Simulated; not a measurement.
# SnTe: how the settings move a single-point run, part 2 of 2

How sensitive is a single-point run of SnTe to its settings? A reference run comes first, then six runs with altered input. The cell is built on a prototype (zincblende) and needn't be the phase found in nature.

Reference level DFT, r2SCAN, plane waves, PAW. Earlier steps stand in the parts before.

### Step 7. Changed: dispersion rvv10

The input, input.yaml:

```yaml
crystal:
  lattice:
    - [0.0, 3.5839840137, 3.5839840137]
    - [3.5839840137, 0.0, 3.5839840137]
    - [3.5839840137, 3.5839840137, 0.0]
  atoms:
    - { symbol: Sn, position: [0.0, 0.0, 0.0] }
    - { symbol: Te, position: [0.25, 0.25, 0.25] }
kpoints:
  mp_grid: { grid: [4, 4, 4] }
hamiltonian:
  xc: r2scan
  dispersion: rvv10
scf:
  occupations: { method: fermi_dirac, width: 0.02 }
  n_extra_bands: 4
output:
  forces: true
  stress: true
  eigenvalues: true
```

The run is started by

```bash
$ dft run input.yaml --threads 4 --pin off --max-ram 3686MiB --backend cpu --events-out ev --progress --plain --runs-dir out
```

Log:

```text
Warning: RAYON_NUM_THREADS=4 ignored (pool sized by the plan → 4); use --threads N
scf.n_extra_bands = 4 over 15 filled bands (N_el = 30.0): the run solves 19 bands
Engine: dft, aarch64-unknown-linux-gnu
Pseudopotentials: kind: paw
Pseudopotential: Sn, paw, valence charge 14, recommended cutoff 500 eV (meta_gga), Sn.paw
Pseudopotential: Te, paw, valence charge 16, recommended cutoff 500 eV (meta_gga), Te.paw
Functional definition: r2SCAN+rVV10
  parameter k0 = 0.174
  parameter k1 = 0.065
  parameter a1 = 4.9479
  exchange = r2scan_x(k0 = k0, k1 = k1, a1 = a1)
  correlation = r2scan_c + rvv10(11.95, 0.0093)
Crystal: 2 atoms, lattice volume = 92.072 Å³
Basis set: ecut = 500 eV, 2277 PW (Γ), exchange–correlation on 180×180×180 points (64 copies of the dense FFT grid, shifted against one another)
Bands: 19, of which v1, the nominal top of the filled ones, is band 15 counted from 1 (14 counted from 0)
Symmetry: 24 space group operations
Space group: F-43m (ITA 216), of the structure as read, at distance tolerance 4.5e-5 Å
k-points: 8 of 64 (time reversal used)
Non-local potential: Sn, projectors of the file, l = 0: 2, l = 1: 2, l = 2: 2, l = 3: 2
Non-local potential: Te, projectors of the file, l = 0: 2, l = 1: 2, l = 2: 2, l = 3: 2
PAW form: soft (Blöchl's): semilocal exchange-correlation on the pseudo side does not see the compensation charge
rVV10 density: all electrons in the spheres
PAW frozen core: Sn, regenerated for the run's functional (the file was generated under x = pbe(κ = 0.804, μ = 0.2195149727645171), c = pbe(β = 0.06672455060314922))
PAW frozen core: Te, regenerated for the run's functional (the file was generated under x = pbe(κ = 0.804, μ = 0.2195149727645171), c = pbe(β = 0.06672455060314922))
PAW one-centre angular grid: Sn, 590 points (default); XC on 249 of its mesh's 2787 points in the sphere
PAW one-centre angular grid: Te, 590 points (default); XC on 160 Gauss nodes
Initial density: superposition of atomic densities (neutral atoms: chi_scale 0, normalization atom), corrected by the library's trained network
Initial wavefunctions: pseudopotential atomic-orbital guess
Functional: x = r2scan, c = r2scan + rvv10(b = 11.95, C = 0.0093); τ floored in thin density (d = 2e-4 eV/Å³)
SCF iter   1: F=—  HF=-13029.309412 eV  |F-HF|=—  |Δ(HF+E_count)|=         —  Δρ=3.43e-3  dr2=1.29e-2  dr2_τ=6.09e-4  ethr=1.77e-3  ⟨swp⟩=6.5  Hψ=833  notcnv=0
preconditioner: auto → LDOS  [insulator: Δε(μ)=0.064 eV  Ē_g=8.272 eV  σ=0.020 eV  W_gap=0.65  n_scr=14 (ndim 8)  ℏωp=12.2 eV  f_vac=0.188  D(μ)=1.82/eV (n_scr^D=14)  ε∞_Penn≈3.2  β→1.0]
SCF iter   2: F=—  HF=-13029.312725 eV  |F-HF|=—  |Δ(HF+E_count)|=   3.31e-3  Δρ=1.66e-3  dr2=5.37e-3  dr2_τ=3.77e-5  ethr=4.29e-5  ⟨swp⟩=2.2  Hψ=330  notcnv=0
SCF iter   3: F=—  HF=-13029.310899 eV  |F-HF|=—  |Δ(HF+E_count)|=   1.83e-3  Δρ=9.53e-4  dr2=5.92e-4  dr2_τ=5.30e-6  ethr=1.79e-5  ⟨swp⟩=3.0  Hψ=284  notcnv=0
SCF iter   4: F=—  HF=-13029.310748 eV  |F-HF|=—  |Δ(HF+E_count)|=   1.51e-4  Δρ=1.66e-4  dr2=3.07e-5  dr2_τ=2.26e-7  ethr=1.97e-6  ⟨swp⟩=2.0  Hψ=239  notcnv=0
SCF iter   5: F=—  HF=-13029.310748 eV  |F-HF|=—  |Δ(HF+E_count)|=   2.79e-7  Δρ=3.70e-5  dr2=1.63e-6  dr2_τ=1.57e-8  ethr=1.02e-7  ⟨swp⟩=2.0  Hψ=192  notcnv=0
SCF iter   6: F=—  HF=-13029.310749 eV  |F-HF|=—  |Δ(HF+E_count)|=   9.70e-7  Δρ=7.64e-6  dr2=1.12e-7  dr2_τ=5.78e-10  ethr=5.43e-9  ⟨swp⟩=2.0  Hψ=193  notcnv=0
SCF iter   7: F=-13029.310749 eV  HF=-13029.310749 eV  |F-HF|=4.62e-10  |Δ(HF+E_count)|=   1.92e-8  Δρ=8.49e-7  dr2=7.97e-10  dr2_τ=1.04e-11  ethr=3.33e-10  ⟨swp⟩=6.0  Hψ=658  notcnv=0
SCF 1 converged in 7 iterations: F = -13029.310749 eV  dr2 = 7.97e-10
SCF converged after 7 iterations
Free energy (F): -13029.310749 eV
Harris-Foulkes:  -13029.310749 eV  (|F-HF|=4.62e-10)
Internal energy: -13029.307843 eV  (E = F + TS)
E sigma→0 (E₀):  -13029.309296 eV
Entropy (-TS):   -0.002906 eV (-1.453 meV/atom)
Fermi energy:    5.183476 eV
--- Per-component energies (eV) ---
  E_band       = -501.664248
  E_kinetic    = 363.231558
  E_local      = -2989.399323  (includes V_loc(G=0)·N_el)
  E_nonlocal   = -343.960054
  E_hartree    = 1708.829301
  E_xc         = -485.449390
  E_vxc        = -214.806017  (∫ρ·V_xc dr)
  E_paw        = -8841.148924  (= ΣΔE_a)
  E_vpaw       = -748.128287  (= ΣTr[D̂ρ^β])
  E_aug_tail   = 0.000016  (compensation charges beyond the density's cutoff)
  E_vtau       = 13.739051  (kinetic-family band-sum trace: ∫τ·v_τ [+ j·A + Jᵃ·Aᵃ] dr)
  E_ewald      = -2442.431202
  E_core_change = 1.020175  (= ΣΔE_core)
  E_smearing   = -0.002906  (= −TS)
  E_closure    = -0.000000  (closes the sum)
  Σ components = -13029.310749   (vs F -13029.310749, Δ=0.00e0)
--- Forces (eV/Å), atoms counted from 1 ---
  atom   1  Sn    -0.00000000     0.00000000    -0.00000000
  atom   2  Te     0.00000000    -0.00000000    -0.00000000
  max |Σ_I F_I| component: 4.81e-16 eV/Å
--- Stress (GPa, compression-positive) ---
       -0.834659       0.000000      -0.000000
       -0.000000      -0.834659       0.000000
        0.000000       0.000000      -0.834659
  P = ⅓ Tr σ = -0.8347 GPa (-8.347 kbar)
--- Band table (eV; the first three rows and the last of 8) ---
  k-point 0: bands = ["-32.5664", "-32.5664", "-32.5664", "-32.5624", "-32.5624", "-17.4804", "-17.4804", "-17.4804", "-17.4685", "-17.4685", "-7.0997", "-0.0412", "2.9054", "2.9054", "2.9054", "6.1604", "6.1604", "6.1604", "9.2543"]
  k-point 1: bands = ["-32.5664", "-32.5663", "-32.5663", "-32.5623", "-32.5623", "-17.4813", "-17.4795", "-17.4795", "-17.4685", "-17.4685", "-6.8287", "-1.2543", "2.5879", "2.5879", "3.1188", "6.6876", "6.6876", "6.9555", "10.5603"]
  k-point 2: bands = ["-32.5664", "-32.5663", "-32.5663", "-32.5623", "-32.5623", "-17.4822", "-17.4787", "-17.4787", "-17.4683", "-17.4683", "-6.4875", "-2.2325", "2.3406", "2.3406", "2.9594", "7.0089", "7.0089", "8.7743", "10.8611"]
  k-point 7: bands = ["-32.5664", "-32.5663", "-32.5662", "-32.5624", "-32.5623", "-17.4836", "-17.4780", "-17.4768", "-17.4690", "-17.4681", "-6.2318", "-2.6071", "1.3529", "1.4533", "5.1517", "6.6317", "7.3659", "8.3744", "10.6810"]
```

It took 5.2 s on 4 threads of Arm Neoverse N1, shared host; peak memory 0.74 GiB.

Changing the dispersion term moves the energy by +2.03 eV/atom, and the pressure goes from -0.2 to -0.8 GPa and the gap on the mesh goes from 0.09 to 0.05 eV. Cost: 5.2 s against 2.5 s.

### Step 8. Changing settings: n_extra_bands 24

The input, input.yaml:

```yaml
crystal:
  lattice:
    - [0.0, 3.5839840137, 3.5839840137]
    - [3.5839840137, 0.0, 3.5839840137]
    - [3.5839840137, 3.5839840137, 0.0]
  atoms:
    - { symbol: Sn, position: [0.0, 0.0, 0.0] }
    - { symbol: Te, position: [0.25, 0.25, 0.25] }
kpoints:
  mp_grid: { grid: [4, 4, 4] }
hamiltonian:
  xc: r2scan
scf:
  occupations: { method: fermi_dirac, width: 0.02 }
  n_extra_bands: 24
output:
  forces: true
  stress: true
  eigenvalues: true
```

The run is started by

```bash
$ dft run input.yaml --threads 4 --pin off --max-ram 3686MiB --backend cpu --events-out ev --progress --plain --runs-dir out
```

Log:

```text
Warning: RAYON_NUM_THREADS=4 ignored (pool sized by the plan → 4); use --threads N
scf.n_extra_bands = 24 over 15 filled bands (N_el = 30.0): the run solves 39 bands
[... 10 set-up lines as earlier in the session ...]
Crystal: 2 atoms, lattice volume = 92.072 Å³
Basis set: ecut = 500 eV, 2277 PW (Γ), exchange–correlation on 160×160×160 points (64 copies of the dense FFT grid, shifted against one another)
Bands: 39, of which v1, the nominal top of the filled ones, is band 15 counted from 1 (14 counted from 0)
[... 2 set-up lines as earlier in the session ...]
k-points: 8 of 64 (time reversal used)
[... 10 set-up lines as earlier in the session ...]
SCF iter   1: F=—  HF=-13033.377463 eV  |F-HF|=—  |Δ(HF+E_count)|=         —  Δρ=3.79e-3  dr2=2.15e-2  dr2_τ=7.11e-4  ethr=1.77e-3  ⟨swp⟩=6.0  Hψ=1578  notcnv=0  defer=89
preconditioner: auto → none  [insulator: Δε(μ)=0.134 eV  Ē_g=17.656 eV  σ=0.020 eV  W_gap=0.93  n_scr=14 (ndim 8)  ℏωp=12.2 eV  f_vac=0.187  D(μ)=0.43/eV (n_scr^D=0)  ε∞_Penn≈1.5]
SCF iter   2: F=—  HF=-13033.377196 eV  |F-HF|=—  |Δ(HF+E_count)|=   2.67e-4  Δρ=1.39e-3  dr2=2.01e-3  dr2_τ=1.23e-4  ethr=7.15e-5  ⟨swp⟩=3.4  Hψ=527  notcnv=0  defer=134
preconditioner: auto → LDOS  [insulator: Δε(μ)=0.073 eV  Ē_g=17.611 eV  σ=0.020 eV  W_gap=0.71  n_scr=14 (ndim 8)  ℏωp=12.2 eV  f_vac=0.193  D(μ)=1.55/eV (n_scr^D=8)  ε∞_Penn≈1.5  β→1.0]
SCF iter   3: F=—  HF=-13033.377046 eV  |F-HF|=—  |Δ(HF+E_count)|=   1.50e-4  Δρ=5.51e-4  dr2=4.06e-4  dr2_τ=3.32e-6  ethr=6.69e-6  ⟨swp⟩=2.1  Hψ=358  notcnv=0  defer=134
SCF iter   4: F=—  HF=-13033.377101 eV  |F-HF|=—  |Δ(HF+E_count)|=   5.46e-5  Δρ=2.54e-4  dr2=7.16e-5  dr2_τ=5.33e-7  ethr=1.35e-6  ⟨swp⟩=2.0  Hψ=255  notcnv=0  defer=134
SCF iter   5: F=—  HF=-13033.377105 eV  |F-HF|=—  |Δ(HF+E_count)|=   4.44e-6  Δρ=4.59e-5  dr2=2.14e-6  dr2_τ=4.30e-8  ethr=2.39e-7  ⟨swp⟩=2.0  Hψ=258  notcnv=0  defer=134
SCF iter   6: F=—  HF=-13033.377107 eV  |F-HF|=—  |Δ(HF+E_count)|=   2.02e-6  Δρ=9.66e-6  dr2=1.28e-7  dr2_τ=2.15e-9  ethr=7.15e-9  ⟨swp⟩=3.0  Hψ=299  notcnv=0  defer=134
SCF iter   7: F=-13033.377107 eV  HF=-13033.377107 eV  |F-HF|=1.04e-9  |Δ(HF+E_count)|=   1.40e-7  Δρ=1.32e-6  dr2=4.36e-9  dr2_τ=1.85e-11  ethr=3.33e-10  ⟨swp⟩=15.2  Hψ=2241  notcnv=0
SCF 1 converged in 7 iterations: F = -13033.377107 eV  dr2 = 4.36e-9
SCF converged after 7 iterations
Free energy (F): -13033.377107 eV
Harris-Foulkes:  -13033.377107 eV  (|F-HF|=1.04e-9)
Internal energy: -13033.375494 eV  (E = F + TS)
E sigma→0 (E₀):  -13033.376301 eV
Entropy (-TS):   -0.001613 eV (-0.807 meV/atom)
Fermi energy:    5.238095 eV
--- Per-component energies (eV) ---
  E_band       = -500.741276
  E_kinetic    = 363.587045
  E_local      = -2991.285937  (includes V_loc(G=0)·N_el)
  E_nonlocal   = -343.931841
  E_hartree    = 1710.446390
  E_xc         = -489.739860
  E_vxc        = -215.828069  (∫ρ·V_xc dr)
  E_paw        = -8841.040229  (= ΣΔE_a)
  E_vpaw       = -747.932032  (= ΣTr[D̂ρ^β])
  E_aug_tail   = -0.000036  (compensation charges beyond the density's cutoff)
  E_vtau       = 13.758935  (kinetic-family band-sum trace: ∫τ·v_τ [+ j·A + Jᵃ·Aᵃ] dr)
  E_ewald      = -2442.431202
  E_core_change = 1.020175  (= ΣΔE_core)
  E_smearing   = -0.001613  (= −TS)
  E_closure    = -0.000000  (closes the sum)
  Σ components = -13033.377107   (vs F -13033.377107, Δ=0.00e0)
--- Forces (eV/Å), atoms counted from 1 ---
  atom   1  Sn    -0.00000000     0.00000000    -0.00000000
  atom   2  Te     0.00000000    -0.00000000     0.00000000
  max |Σ_I F_I| component: 6.48e-16 eV/Å
--- Stress (GPa, compression-positive) ---
       -0.177946      -0.000000      -0.000000
        0.000000      -0.177946       0.000000
       -0.000000       0.000000      -0.177946
  P = ⅓ Tr σ = -0.1779 GPa (-1.779 kbar)
--- Band table (eV; the first three rows and the last of 8) ---
  k-point 0: bands = ["-32.5108", "-32.5108", "-32.5108", "-32.5070", "-32.5070", "-17.4801", "-17.4801", "-17.4801", "-17.4685", "-17.4685", "-7.0593", "-0.0175", "2.9397", "2.9397", "2.9397", "6.1957", "6.1957", "6.1957", "9.4231", "11.9533", "11.9533", "13.0862", "13.0862", "13.0862", "15.0463", "20.3248", "20.3248", "20.3248", "21.6631", "21.6631", "21.6632", "22.2236", "22.2236", "22.2236", "23.5623", "23.5623", "25.5184", "27.4289", "28.5769"]
  k-point 1: bands = ["-32.5108", "-32.5108", "-32.5108", "-32.5070", "-32.5070", "-17.4810", "-17.4792", "-17.4792", "-17.4684", "-17.4684", "-6.7883", "-1.2289", "2.6225", "2.6225", "3.1596", "6.7240", "6.7240", "7.0143", "10.7082", "11.3058", "11.3058", "12.5433", "15.5283", "15.5283", "16.3009", "16.9817", "16.9817", "17.7328", "21.2654", "21.2654", "21.9495", "23.1199", "23.1199", "23.5309", "24.1413", "24.9373", "24.9373", "26.7437", "27.2942"]
  k-point 2: bands = ["-32.5108", "-32.5107", "-32.5107", "-32.5070", "-32.5070", "-17.4818", "-17.4784", "-17.4784", "-17.4683", "-17.4683", "-6.4468", "-2.2065", "2.3752", "2.3752", "3.0089", "7.0509", "7.0509", "8.8329", "11.0172", "11.7474", "12.4338", "12.4338", "13.7600", "13.7600", "17.2045", "18.3381", "19.3992", "19.3992", "20.2092", "20.2092", "21.8459", "21.8459", "22.0676", "22.3111", "22.7749", "23.5974", "23.5975", "25.0445", "26.1360"]
  k-point 7: bands = ["-32.5108", "-32.5108", "-32.5107", "-32.5070", "-32.5069", "-17.4833", "-17.4777", "-17.4765", "-17.4689", "-17.4680", "-6.1903", "-2.5860", "1.3977", "1.4976", "5.1845", "6.6733", "7.4518", "8.4295", "10.7783", "11.7254", "13.4707", "13.5102", "16.1505", "16.5227", "16.7538", "16.7609", "17.1689", "18.2157", "18.5878", "19.1509", "20.6300", "20.9107", "21.7055", "22.0825", "22.3058", "22.6783", "22.7810", "23.3616", "26.8958"]
```

Run time: 3.4 s. Hardware: 4 threads of Arm Neoverse N1, shared host; peak memory 0.6 GiB.

Energy and cycle count are those of the reference, so the change (band count) left the result and the number of cycles as they were.

### Step 9. Variant: occupations.method gaussian, occupations.width 0.2

The input, input.yaml:

```yaml
crystal:
  lattice:
    - [0.0, 3.5839840137, 3.5839840137]
    - [3.5839840137, 0.0, 3.5839840137]
    - [3.5839840137, 3.5839840137, 0.0]
  atoms:
    - { symbol: Sn, position: [0.0, 0.0, 0.0] }
    - { symbol: Te, position: [0.25, 0.25, 0.25] }
kpoints:
  mp_grid: { grid: [4, 4, 4] }
hamiltonian:
  xc: r2scan
scf:
  occupations: { method: gaussian, width: 0.2 }
  n_extra_bands: 4
output:
  forces: true
  stress: true
  eigenvalues: true
```

The run is started by

```bash
$ dft run input.yaml --threads 4 --pin off --max-ram 3686MiB --backend cpu --events-out ev --progress --plain --runs-dir out
```

Log:

```text
Warning: RAYON_NUM_THREADS=4 ignored (pool sized by the plan → 4); use --threads N
scf.n_extra_bands = 4 over 15 filled bands (N_el = 30.0): the run solves 19 bands
[... 10 set-up lines as earlier in the session ...]
Crystal: 2 atoms, lattice volume = 92.072 Å³
Basis set: ecut = 500 eV, 2277 PW (Γ), exchange–correlation on 160×160×160 points (64 copies of the dense FFT grid, shifted against one another)
Bands: 19, of which v1, the nominal top of the filled ones, is band 15 counted from 1 (14 counted from 0)
[... 2 set-up lines as earlier in the session ...]
k-points: 8 of 64 (time reversal used)
[... 10 set-up lines as earlier in the session ...]
SCF iter   1: F=—  HF=-13033.384945 eV  |F-HF|=—  |Δ(HF+E_count)|=         —  Δρ=3.53e-3  dr2=1.38e-2  dr2_τ=6.20e-4  ethr=1.77e-3  ⟨swp⟩=5.9  Hψ=773  notcnv=0
preconditioner: auto → none  [metal: Δε(μ)=0.134 eV  Ē_g=8.317 eV  σ=0.200 eV  W_gap=0.35  n_scr=14 (ndim 8)  ℏωp=12.2 eV  f_vac=0.187  D(μ)=0.73/eV (n_scr^D=0)  sad-step TF]
SCF iter   2: F=—  HF=-13033.386815 eV  |F-HF|=—  |Δ(HF+E_count)|=   1.87e-3  Δρ=1.86e-3  dr2=5.79e-3  dr2_τ=5.26e-5  ethr=4.59e-5  ⟨swp⟩=2.0  Hψ=269  notcnv=0
SCF iter   3: F=—  HF=-13033.386968 eV  |F-HF|=—  |Δ(HF+E_count)|=   1.52e-4  Δρ=1.21e-3  dr2=2.25e-3  dr2_τ=2.64e-5  ethr=1.93e-5  ⟨swp⟩=3.0  Hψ=286  notcnv=0
SCF iter   4: F=—  HF=-13033.386134 eV  |F-HF|=—  |Δ(HF+E_count)|=   8.33e-4  Δρ=2.90e-4  dr2=6.91e-5  dr2_τ=1.23e-6  ethr=7.49e-6  ⟨swp⟩=2.0  Hψ=233  notcnv=0
SCF iter   5: F=—  HF=-13033.386140 eV  |F-HF|=—  |Δ(HF+E_count)|=   5.49e-6  Δρ=1.08e-4  dr2=7.94e-6  dr2_τ=1.55e-7  ethr=2.30e-7  ⟨swp⟩=3.0  Hψ=278  notcnv=0
SCF iter   6: F=—  HF=-13033.386143 eV  |F-HF|=—  |Δ(HF+E_count)|=   3.34e-6  Δρ=2.87e-5  dr2=5.30e-7  dr2_τ=1.89e-8  ethr=2.65e-8  ⟨swp⟩=3.0  Hψ=284  notcnv=0
SCF iter   7: F=—  HF=-13033.386143 eV  |F-HF|=—  |Δ(HF+E_count)|=   2.42e-8  Δρ=1.48e-5  dr2=1.40e-7  dr2_τ=2.02e-9  ethr=3.33e-10  ⟨swp⟩=6.6  Hψ=706  notcnv=0
SCF iter   8: F=-13033.386143 eV  HF=-13033.386143 eV  |F-HF|=4.71e-10  |Δ(HF+E_count)|=   3.36e-8  Δρ=1.20e-6  dr2=1.12e-9  dr2_τ=9.61e-12  ethr=3.33e-10  ⟨swp⟩=5.8  Hψ=648  notcnv=0
SCF 1 converged in 8 iterations: F = -13033.386143 eV  dr2 = 1.12e-9
SCF converged after 8 iterations
Free energy (F): -13033.386143 eV
Harris-Foulkes:  -13033.386143 eV  (|F-HF|=4.71e-10)
Internal energy: -13033.370525 eV  (E = F + TS)
E sigma→0 (E₀):  -13033.378334 eV
Entropy (-TS):   -0.015619 eV (-7.809 meV/atom)
Fermi energy:    5.256461 eV
--- Per-component energies (eV) ---
  E_band       = -501.375283
  E_kinetic    = 363.439032
  E_local      = -2990.544385  (includes V_loc(G=0)·N_el)
  E_nonlocal   = -343.930559
  E_hartree    = 1709.854448
  E_xc         = -489.597779
  E_vxc        = -215.654886  (∫ρ·V_xc dr)
  E_paw        = -8841.180220  (= ΣΔE_a)
  E_vpaw       = -748.148747  (= ΣTr[D̂ρ^β])
  E_aug_tail   = -0.000036  (compensation charges beyond the density's cutoff)
  E_vtau       = 13.755047  (kinetic-family band-sum trace: ∫τ·v_τ [+ j·A + Jᵃ·Aᵃ] dr)
  E_ewald      = -2442.431202
  E_core_change = 1.020175  (= ΣΔE_core)
  E_smearing   = -0.015619  (= −TS)
  E_closure    = 0.000000  (closes the sum)
  Σ components = -13033.386143   (vs F -13033.386143, Δ=0.00e0)
--- Forces (eV/Å), atoms counted from 1 ---
  atom   1  Sn    -0.00000000    -0.00000000     0.00000000
  atom   2  Te     0.00000000    -0.00000000    -0.00000000
  max |Σ_I F_I| component: 4.16e-16 eV/Å
--- Stress (GPa, compression-positive) ---
       -0.382453       0.000000      -0.000000
        0.000000      -0.382453       0.000000
        0.000000       0.000000      -0.382453
  P = ⅓ Tr σ = -0.3825 GPa (-3.825 kbar)
--- Band table (eV; the first three rows and the last of 8) ---
  k-point 0: bands = ["-32.5583", "-32.5583", "-32.5583", "-32.5544", "-32.5544", "-17.4793", "-17.4793", "-17.4793", "-17.4677", "-17.4677", "-7.0846", "-0.0254", "2.9184", "2.9184", "2.9184", "6.1890", "6.1890", "6.1890", "9.4186"]
  k-point 1: bands = ["-32.5583", "-32.5583", "-32.5583", "-32.5544", "-32.5544", "-17.4801", "-17.4784", "-17.4784", "-17.4676", "-17.4676", "-6.8149", "-1.2372", "2.6027", "2.6027", "3.1447", "6.7159", "6.7159", "7.0031", "10.7031"]
  k-point 2: bands = ["-32.5583", "-32.5583", "-32.5583", "-32.5544", "-32.5544", "-17.4810", "-17.4775", "-17.4775", "-17.4675", "-17.4675", "-6.4757", "-2.2129", "2.3562", "2.3562", "2.9969", "7.0424", "7.0424", "8.8176", "11.0115"]
  k-point 7: bands = ["-32.5583", "-32.5583", "-32.5582", "-32.5544", "-32.5543", "-17.4825", "-17.4769", "-17.4757", "-17.4681", "-17.4672", "-6.2214", "-2.5900", "1.3812", "1.4815", "5.1658", "6.6669", "7.4387", "8.4233", "10.7631"]
```

Run time: 2.8 s. Hardware: 4 threads of Arm Neoverse N1, shared host; peak memory 0.59 GiB.

Changing the smearing moves the energy by -1.0 meV/atom (σ→0 values). Cost: 8 SCF cycles against 7.

### Step 10. All runs together

What follows sums up all 2 parts.

```
                                                  run     ending                                   energy change  pressure (GPa)  gap (eV)  force (eV/Å)  cycles   time
                                            reference  converged                                               0            -0.2      0.09          0.00       7  2.5 s
                           1: occupations.width 0.001  converged                             -0.1 meV/atom (σ→0)            -0.1      0.09          0.00       6  2.5 s
                                         2: xc_grid 3  converged                                   +0.1 meV/atom            -0.2      0.09          0.00       7  2.2 s
                              3: dr2_threshold 0.0001  converged                                    0.0 meV/atom            -0.2      0.09          0.00       6  2.5 s
                                  4: dispersion rvv10  converged  +2.03 eV/atom (offset of the dispersion model)            -0.8      0.05          0.00       7  5.2 s
                                  5: n_extra_bands 24  converged                                    0.0 meV/atom            -0.2      0.09          0.00       7  3.4 s
6: occupations.method gaussian, occupations.width 0.2  converged                             -1.0 meV/atom (σ→0)            -0.4      0.10          0.00       8  2.8 s
```

Residual by cycle in the longest SCF loop of each run; runs are numbered as in the table. The quantity is the density residual dr2, in eV.

```
cycle  reference    run 1    run 2    run 3    run 4    run 5    run 6
    1     0.0216   0.0227   0.0216   0.0216   0.0129   0.0215   0.0138
    2    0.00197  0.00157  0.00197  0.00197  0.00537  0.00201  0.00579
    3     4.1e-4   4.5e-4   4.1e-4   4.1e-4   5.9e-4   4.1e-4  0.00225
    4     7.5e-5   2.1e-5   7.5e-5   7.5e-5   3.1e-5   7.2e-5   6.9e-5
    5     2.4e-6   1.5e-6   2.4e-6   2.4e-6   1.6e-6   2.1e-6   7.9e-6
    6     1.1e-7   8.0e-8   1.1e-7   1.1e-7   1.1e-7   1.3e-7   5.3e-7
    7     2.6e-9        -   2.6e-9        -  8.0e-10   4.4e-9   1.4e-7
    8          -        -        -        -        -        -   1.1e-9
```

Of the variants the dearest is «dispersion rvv10» (5.2 s), the cheapest «xc_grid 3» (2.2 s), on a shared host. The gap of the reference lacks spin-orbit coupling, though the cell holds Te.
